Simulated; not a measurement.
Below is the output of a Python script on the program, Python API that makes a ladder of methods at one geometry of C2H7BFN, SMILES CNB(C)F. Write a script that gives it. Settings (for the species named): PBE, def2-SVP basis, multiplicity 1. The script varies functional: pbe, blyp, pbe0, hse06, revpbe.

```tsv
atom	x (Å)	y (Å)	z (Å)
C	0.6683	1.2959	1.0637
N	0.9218	0.5031	-0.1100
B	-0.4071	0.0115	-0.7639
C	-0.6407	-1.5317	-0.7953
F	-1.2854	0.9497	-1.3677
H	0.0537	2.2636	0.7431
H	0.0672	0.7750	1.8188
H	1.6078	1.6953	1.5121
H	1.4622	-0.3100	0.2745
H	0.0838	-2.0809	-1.3209
H	-0.7869	-1.9349	0.2652
H	-1.6679	-1.6918	-1.2856
```

```console
$ python methods.py
functional    E (Ha)        dipole (D)   HOMO (eV)  LUMO (eV)
pbe           -259.422352     2.349      -5.525     -1.000
blyp          -259.643634     2.314      -5.394     -0.850
pbe0          -259.447596     2.511      -6.974     -0.020
hse06         -259.434035     2.510      -6.568     -0.409
revpbe        -259.657947     2.324      -5.494     -0.899
```

The script that was run (others could print the same):

`methods.py`:
```python
from pathlib import Path

import dft as az
import numpy as np

BASIS_SET = "def2-SVP"

GEOMETRY = """
C     0.66830    1.29590    1.06370
N     0.92180    0.50310   -0.11000
B    -0.40710    0.01150   -0.76390
C    -0.64070   -1.53170   -0.79530
F    -1.28540    0.94970   -1.36770
H     0.05370    2.26360    0.74310
H     0.06720    0.77500    1.81880
H     1.60780    1.69530    1.51210
H     1.46220   -0.31000    0.27450
H     0.08380   -2.08090   -1.32090
H    -0.78690   -1.93490    0.26520
H    -1.66790   -1.69180   -1.28560
"""

geometry = az.Crystal.molecule()
for line in GEOMETRY.strip().splitlines():
    symbol, *xyz = line.split()
    geometry = geometry.atom(symbol, [float(v) for v in xyz])

calc = geometry.calculation().basis(gaussian=BASIS_SET)

print("functional    E (Ha)        dipole (D)   HOMO (eV)  LUMO (eV)")
for name in ["pbe", "blyp", "pbe0", "hse06", "revpbe"]:
    summary = calc.functional(name).forces().orbitals().run(runs_dir="runs").report
    lines = Path(summary["orbitals_path"]).read_text().splitlines()
    field_of = lambda key: [line.split("=")[1].strip() for line in lines if line.startswith(key)]
    orbitals = [(27.211386 * float(e), s, float(n)) for e, s, n in zip(field_of("Ene="), field_of("Spin="), field_of("Occup="))]
    homo = max(e for e, _, n in orbitals if n > 0.5)
    lumo = min(e for e, _, n in orbitals if n < 0.5)
    dipole = 4.803205 * np.linalg.norm(summary["charge_distribution"]["dipole_moment_e_ang"])
    print(f"{name:10s} {summary['free_energy_ev'] / 27.211386246:14.6f} {dipole:9.3f} {homo:11.3f} {lumo:10.3f}")
```

Notes:
- Total energies depend on the basis set; only differences at equal settings carry meaning.
- The geometry is a force-field or estimated start, not a minimum of this method, and the basis set is short of its limit. A lower total doesn't mark the better method: functionals have no common bound, and MP2 and coupled cluster aren't variational.
- Levels such as HOMO and LUMO are orbital energies: with these approximate functionals they aren't the ionisation energy and electron affinity, and their gap isn't the fundamental gap.
- hse06 follows the composition of plane-wave codes, whose totals differ by tens of mHa, up to about 0.1 Ha, from the form usual in Gaussian-basis programs (wpbeh).
- Run time: 15 s on 1 thread of Arm Neoverse V2, with other jobs on the host, peak memory 0.28 GiB.

(Lines on the test bed's own set-up are left out of the output.)
